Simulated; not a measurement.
# CdPb: a trial structure relaxed, part 3 of 3

Aim: relax CdPb from this start, CuPt (L1_1) type (R-3m, No. 166), and see where it ends.

DFT PBE, scalar-relativistic, plane waves, PAW. Earlier steps stand in the parts before.

## (4) Second relaxation

input.yaml

```yaml
crystal:
  lattice:
    - [1.7921840406, 1.0347179383, 5.1085108651]
    - [-1.7921840406, 1.0347179383, 5.1085108651]
    - [0.0, -2.0694358765, 5.1085108652]
  atoms:
    - { symbol: Cd, position: [0.0, 0.0, 0.0] }
    - { symbol: Pb, position: [0.5, 0.5, 0.5] }
basis:
  ecutwfc: 420
kpoints:
  mp_grid: { grid: [18, 18, 18] }
hamiltonian:
  xc: pbe
scf:
  occupations: { method: gaussian, width: 0.1 }
output:
  forces: true
  stress: true
  eigenvalues: true
relax:
  adjacent_minimum: "off"
  f_tol: 0.01
  max_steps: 80
  cell: { stress_tol: 0.05 }
```

Command:

```bash
$ dft run input.yaml --threads 1 --pin off --max-ram 2560MiB --backend cpu --events-out ev --progress --plain --runs-dir out
```

Output:

```text
Warning: RAYON_NUM_THREADS=1 ignored (pool sized by the plan → 1); use --threads N
basis.fft_grid_basis auto: the FFT boxes are laid along the combinations [[1, 0, -1], [0, 1, -1], [0, 0, 1]] of the cell's own vectors, 3.584, 3.584 and 5.512 Å long. The dense box has 24×24×40 points. Along the cell's own vectors, as sized, it would have 40×40×40, 2.78 times as many. Of the 12 symmetry operations that the crystal satisfies within crystal.symmetry.tolerance (time reversal apart; of a slab, those that keep its plane) the dense box along the cell's own vectors carries 12, and the one as laid loses 8 of those. basis.fft_grid_basis: typed keeps the cell's own vectors: state it where this run's energies or levels are differenced outside the engine with another run's, or held beside a run that keeps those vectors.
Engine: dft, x86_64-unknown-linux-gnu
Pseudopotentials: kind: paw
Pseudopotential: Cd, paw, valence charge 20, recommended cutoff 420 eV (normal), Cd.paw
Pseudopotential: Pb, paw, valence charge 14, recommended cutoff 420 eV (normal), Pb.paw
Functional definition: PBE
  parameter kappa = 0.804
  parameter beta = 0.06672455060314922
  exchange = pbe_x(kappa = kappa, mu = beta*pi^2/3)
  correlation = pbe_c(beta = beta)
Crystal: 2 atoms, lattice volume = 56.839 Å³
Basis set: ecut = 420 eV, 1079 PW (Γ), FFT grids on a1−a3, a2−a3, a3, exchange–correlation on 48×48×80 points (8 copies of the dense FFT grid, shifted against one another)
Bands: 21, of which v1, the nominal top of the filled ones, is band 17 counted from 1 (16 counted from 0)
Symmetry: 12 space group operations
Space group: R-3m (ITA 166), of the structure as read, at distance tolerance 3.8e-5 Å
k-points: 580 of 5832
Non-local potential: Cd, projectors of the file, l = 0: 3, l = 1: 2, l = 2: 2, l = 3: 1
Non-local potential: Pb, projectors of the file, l = 0: 2, l = 1: 2, l = 2: 2, l = 3: 2
PAW form: soft (Blöchl's): semilocal exchange-correlation on the pseudo side does not see the compensation charge
PAW one-centre angular grid: Cd, 590 points (default); XC on 64 Gauss nodes
PAW one-centre angular grid: Pb, 590 points (default); XC on 64 Gauss nodes
Initial density: superposition of atomic densities (neutral atoms: chi_scale 0, normalization atom), corrected by the library's trained network
Initial wavefunctions: pseudopotential atomic-orbital guess
Functional: x = pbe(κ = 0.804, μ = 0.2195149727645171), c = pbe(β = 0.06672455060314922)
SCF iter   1: F=—  HF=-20160.756040 eV  |F-HF|=—  |Δ(HF+E_count)|=         —  Δρ=1.61e-3  dr2=4.11e-3  ethr=1.77e-3  ⟨swp⟩=5.6  Hψ=50683  notcnv=0
preconditioner: auto → Kerker (q_TF=auto, 2.504 Å⁻¹)  [metal: Δε(μ)=0.010 eV  Ē_g=14.614 eV  σ=0.100 eV  W_gap=0.06  n_scr=16 (ndim 8)  ℏωp=25.1 eV  f_vac=0.000  D(μ)=0.78/eV (n_scr^D=2)]
SCF iter   2: F=—  HF=-20160.756215 eV  |F-HF|=—  |Δ(HF+E_count)|=   1.75e-4  Δρ=1.15e-3  dr2=2.32e-3  ethr=1.21e-5  ⟨swp⟩=2.0  Hψ=17644  notcnv=0
SCF iter   3: F=—  HF=-20160.755621 eV  |F-HF|=—  |Δ(HF+E_count)|=   5.94e-4  Δρ=2.55e-4  dr2=1.41e-4  ethr=6.82e-6  ⟨swp⟩=1.9  Hψ=13218  notcnv=0
SCF iter   4: F=—  HF=-20160.755598 eV  |F-HF|=—  |Δ(HF+E_count)|=   2.32e-5  Δρ=9.07e-5  dr2=7.11e-6  ethr=4.16e-7  ⟨swp⟩=2.2  Hψ=17157  notcnv=0
SCF iter   5: F=—  HF=-20160.755588 eV  |F-HF|=—  |Δ(HF+E_count)|=   1.02e-5  Δρ=4.36e-5  dr2=9.71e-7  ethr=2.09e-8  ⟨swp⟩=2.7  Hψ=21116  notcnv=0
SCF iter   6: F=-20160.755588 eV  HF=-20160.755588 eV  |F-HF|=1.38e-9  |Δ(HF+E_count)|=   1.90e-7  Δρ=9.10e-6  dr2=6.24e-8  ethr=2.94e-10  ⟨swp⟩=5.0  Hψ=55574  notcnv=0
SCF 1 converged in 6 iterations: F = -20160.755588 eV  dr2 = 6.24e-8
relax step   1: F+E_penalty+E_count = -20160.75558759 eV  Δ(F+E_penalty+E_count) = +0.000e0 eV  max|allowed force component| = 7.573e-29 eV/Å  Δτ_max = 0.0000 Å  P = -0.005 GPa  Ω = 56.839 Å³  (6 SCF iters, dr2 threshold 1.00e-7 eV, accepted)
Initial density: handed on by an earlier stage of this run
Initial wavefunctions: pseudopotential atomic-orbital guess (no wavefunctions were taken with the density)
iter 1 solved again at ethr=2.27e-8 eV; its pass at ethr=3.10e-3 eV (dr2=7.71e-6 eV) is discarded
SCF iter   1: F=—  HF=-20160.755595 eV  |F-HF|=—  |Δ(HF+E_count)|=         —  Δρ=9.09e-6  dr2=6.23e-8  ethr=2.27e-8  ⟨swp⟩=3.9  Hψ=85233  notcnv=0
preconditioner: auto → Kerker (q_TF=auto, 2.504 Å⁻¹)  [metal: Δε(μ)=0.012 eV  Ē_g=14.619 eV  σ=0.100 eV  W_gap=0.07  n_scr=16 (ndim 8)  ℏωp=25.1 eV  f_vac=0.000  D(μ)=0.78/eV (n_scr^D=2)]
SCF iter   2: F=—  HF=-20160.755588 eV  |F-HF|=—  |Δ(HF+E_count)|=   7.80e-6  Δρ=6.41e-6  dr2=3.56e-8  ethr=1.83e-10  ⟨swp⟩=1.9  Hψ=16142  notcnv=0
SCF iter   3: F=—  HF=-20160.755588 eV  |F-HF|=—  |Δ(HF+E_count)|=   4.33e-9  Δρ=1.23e-6  dr2=1.44e-9  ethr=1.05e-10  ⟨swp⟩=2.0  Hψ=14747  notcnv=0
SCF iter   4: F=—  HF=-20160.755588 eV  |F-HF|=—  |Δ(HF+E_count)|=  4.00e-11  Δρ=5.42e-7  dr2=1.94e-10  ethr=4.25e-12  ⟨swp⟩=2.0  Hψ=16716  notcnv=0
SCF iter   5: F=—  HF=-20160.755588 eV  |F-HF|=—  |Δ(HF+E_count)|=  4.37e-11  Δρ=1.47e-7  dr2=2.60e-11  ethr=1.00e-12  ⟨swp⟩=2.1  Hψ=18145  notcnv=0
SCF iter   6: F=-20160.755588 eV  HF=-20160.755588 eV  |F-HF|=7.28e-12  |Δ(HF+E_count)|=  3.64e-12  Δρ=5.28e-8  dr2=2.71e-12  ethr=1.00e-12  ⟨swp⟩=6.7  Hψ=53919  notcnv=0
SCF 2 converged in 6 iterations: F = -20160.755588 eV  dr2 = 2.71e-12
relax step   2: F+E_penalty+E_count = -20160.75558761 eV  Δ(F+E_penalty+E_count) = -1.125e-8 eV  max|allowed force component| = 5.890e-29 eV/Å  Δτ_max = 0.0000 Å  P = -0.005 GPa  Ω = 56.839 Å³  stress off target by 7.09e-3 GPa  SCF on the basis re-selected at this cell (its energy is not comparable with the rows above)  (6 SCF iters)
basis re-selected at this cell: Δ(F+E_penalty+E_count) = -1.125e-8 eV, ΔP = -0.000 GPa vs the last step (what re-selecting the basis moved, of the pressure what is left beyond the Pulay correction that the steps carried, after the strain that the cell walked since its last selection, with what the two solves' SCF thresholds leave and, on support functions, any second-order correction that the steps lacked; it is no measure of the basis error at this ecutwfc). This SCF's stress stands 7.09e-3 GPa from its target on what of the cell is left free (relax.cell.stress_tol is 5.00e-2 GPa) and its largest allowed force component is 5.89e-29 eV/Å (relax.f_tol is 1.00e-2 eV/Å): within both
SCF converged after 6 iterations
Free energy (F): -20160.755588 eV
Harris-Foulkes:  -20160.755588 eV  (|F-HF|=7.28e-12)
Internal energy: -20160.751702 eV  (E = F + TS)
E sigma→0 (E₀):  -20160.753645 eV
Entropy (-TS):   -0.003886 eV (-1.943 meV/atom)
Fermi energy:    11.011314 eV
--- Per-component energies (eV) ---
  E_band       = -494.749303
  E_kinetic    = 793.377915
  E_local      = -4483.009075  (includes V_loc(G=0)·N_el)
  E_nonlocal   = 381.819889
  E_hartree    = 2020.592948
  E_xc         = -397.186177
  E_vxc        = -353.668633  (∫ρ·V_xc dr)
  E_paw        = -14488.365651  (= ΣΔE_a)
  E_vpaw       = -874.455406  (= ΣTr[D̂ρ^β])
  E_aug_tail   = 0.000065  (compensation charges beyond the density's cutoff)
  E_ewald      = -3987.981617
  E_smearing   = -0.003886  (= −TS)
  E_closure    = -0.000000  (closes the sum)
  Σ components = -20160.755588   (vs F -20160.755588, Δ=0.00e0)
--- Forces (eV/Å), atoms counted from 1 ---
  atom   1  Cd    -0.00000000     0.00000000     0.00000000
  atom   2  Pb    -0.00000000     0.00000000    -0.00000000
  max |Σ_I F_I| component: 8.41e-29 eV/Å
--- Stress (GPa, compression-positive) ---
       -0.003546       0.000000       0.000000
        0.000000      -0.003546      -0.000000
        0.000000      -0.000000      -0.007093
  P = ⅓ Tr σ = -0.0047 GPa (-0.047 kbar)
--- Band table (eV; the first three rows and the last of 580) ---
  k-point 0: bands = ["-91.6902", "-52.7431", "-52.7424", "-52.7424", "-5.9715", "-5.9682", "-5.9682", "-5.8348", "-5.8348", "0.3377", "2.3126", "2.3785", "2.3785", "2.5317", "2.5317", "8.3352", "8.4518", "16.6747", "16.6747", "20.4055", "20.6887"]
  k-point 1: bands = ["-91.6902", "-52.7431", "-52.7426", "-52.7425", "-5.9712", "-5.9656", "-5.9623", "-5.8382", "-5.8355", "0.3852", "2.3217", "2.3754", "2.3874", "2.5213", "2.5293", "8.2023", "8.6884", "16.1403", "16.5690", "20.0628", "20.2330"]
  k-point 2: bands = ["-91.6902", "-52.7430", "-52.7429", "-52.7426", "-5.9773", "-5.9514", "-5.9450", "-5.8477", "-5.8375", "0.5268", "2.3345", "2.3796", "2.4130", "2.4924", "2.5226", "8.1207", "9.0777", "14.9821", "16.2900", "19.0377", "19.5363"]
  k-point 579: bands = ["-91.6902", "-52.7431", "-52.7425", "-52.7425", "-5.9669", "-5.9669", "-5.9652", "-5.8311", "-5.8311", "0.8533", "2.2630", "2.3664", "2.3664", "2.5159", "2.5159", "4.7297", "16.0994", "16.2651", "16.9898", "16.9898", "19.8180"]
--- Relaxed structure (1 steps of the walk, 1 accepted, 1 SCFs on fresh bases) ---
  F+E_penalty+E_count = -20160.75558761 eV   max|allowed force component| = 5.890e-29 eV/Å   (the final SCF, on the basis selected at the relaxed cell)
  cell:  # Å, volume = 56.8395 Å³
    - [1.7921840405903917, 1.0347179383711658, 5.108510865113291]
    - [-1.7921840405903917, 1.0347179383711658, 5.108510865113291]
    - [0.0, -2.0694358764454766, 5.108510865173419]
  atoms:
    - { symbol: Cd, position: [0.0, 0.0, 0.0] }
    - { symbol: Pb, position: [0.5, 0.5, 0.5000000000000001] }
```

It took 22 s on 1 thread of AMD EPYC 9B45 (Zen 5), shared host; peak memory 0.86 GiB.

The steps of the relaxation:

```
step  energy from step 1 (eV/cell)  largest force component (eV/Å)  pressure (GPa)  volume (Å³)
   1                        0.0000                          0.0000            0.00        56.84
   2                        0.0000                          0.0000            0.00        56.84
```

Step 1 is the start. Step 2 repeats the geometry before it on a plane-wave basis chosen anew for that cell, so its energy need not be comparable with the rows above.

Lengths and angles in the start's conventional setting:

|  | before | after | change |
| --- | --- | --- | --- |
| a (Å) | 3.584 | 3.584 | 0.0 % |
| b (Å) | 3.584 | 3.584 | 0.0 % |
| c (Å) | 15.326 | 15.326 | 0.0 % |
| volume (Å³/atom) | 28.42 | 28.42 | 0.0 % |
| shortest distance (Å) | 3.287 | 3.287 | 0.0 % |
| space group (0.01 Å) | R-3m | R-3m | same |

The run keeps the 12 symmetry operations of the start, so it could not have lowered the symmetry.

## (5) The same system, input altered

input.yaml, as its differences from that of step 4:

```diff
@@ -14,8 +14,10 @@
   xc: pbe
+  hubbard: { sites: [{ species: Cd, l: f, u_eff: 4.0 }] }
 scf:
   occupations: { method: gaussian, width: 0.1 }
+  max_iter: 80
 output:
   forces: true
+  eigenvalues: true
   stress: true
-  eigenvalues: true
 relax:
```

Command:

```bash
$ dft run input.yaml --threads 1 --pin off --max-ram 2560MiB --backend cpu --events-out ev --progress --plain --runs-dir out
```

Output:

```text
Error: inconsistent input (hamiltonian.hubbard.sites[].l, hamiltonian.hubbard.sites[].shell): the file of Cd doesn't list 4f, and it can't be added: PBE doesn't bind the shell 4f of the free atom, whose level lies at +1.10 eV. Type an atom or ion with it (hamiltonian.pseudopotentials.projection_atoms), take another file or name another shell
```

Wall time 0.09 s (1 thread of AMD EPYC 9B45 (Zen 5), shared host); peak memory 0.099 GiB.

## (6) Reading the log

The run ended at the input check. It says: «inconsistent input (hamiltonian.hubbard.sites[].l, hamiltonian.hubbard.sites[].shell): the file of Cd doesn't list 4f, and it can't be added: PBE doesn't bind the shell 4f of the free atom, whose level lies at +1.10 eV ...»

In the input, hamiltonian.hubbard.sites is [{species: Cd, l: f, u_eff: 4.0}]. There is no such shell to put a U on.

What to do: delete hamiltonian.hubbard.sites.

## (7) Results

The summary covers parts 1 to 3. Changes of volume or cell count from the first structure of part 1.

Formation energies count from the elements, computed with the same settings in runs not shown here.

```
                          quantity                                                                        value
               cell (conventional)  a = 3.584 Å, b = 3.584 Å, c = 15.326 Å, α = 90.00°, β = 90.00°, γ = 120.00°
                       space group                                                               R-3m (No. 166)
                            volume                                                                28.42 Å³/atom
                   gap on the mesh                                                                 none (metal)
formation energy from the elements                                                               +0.055 eV/atom
```

In words: The space group stayed R-3m, and from the first guess the volume went from 26.53 to 28.42 Å³/atom. The formation energy of +0.06 eV/atom is positive, so the elements lie lower than this structure; another structure of the compound can lie lower. The runs treat Pb without spin-orbit coupling.
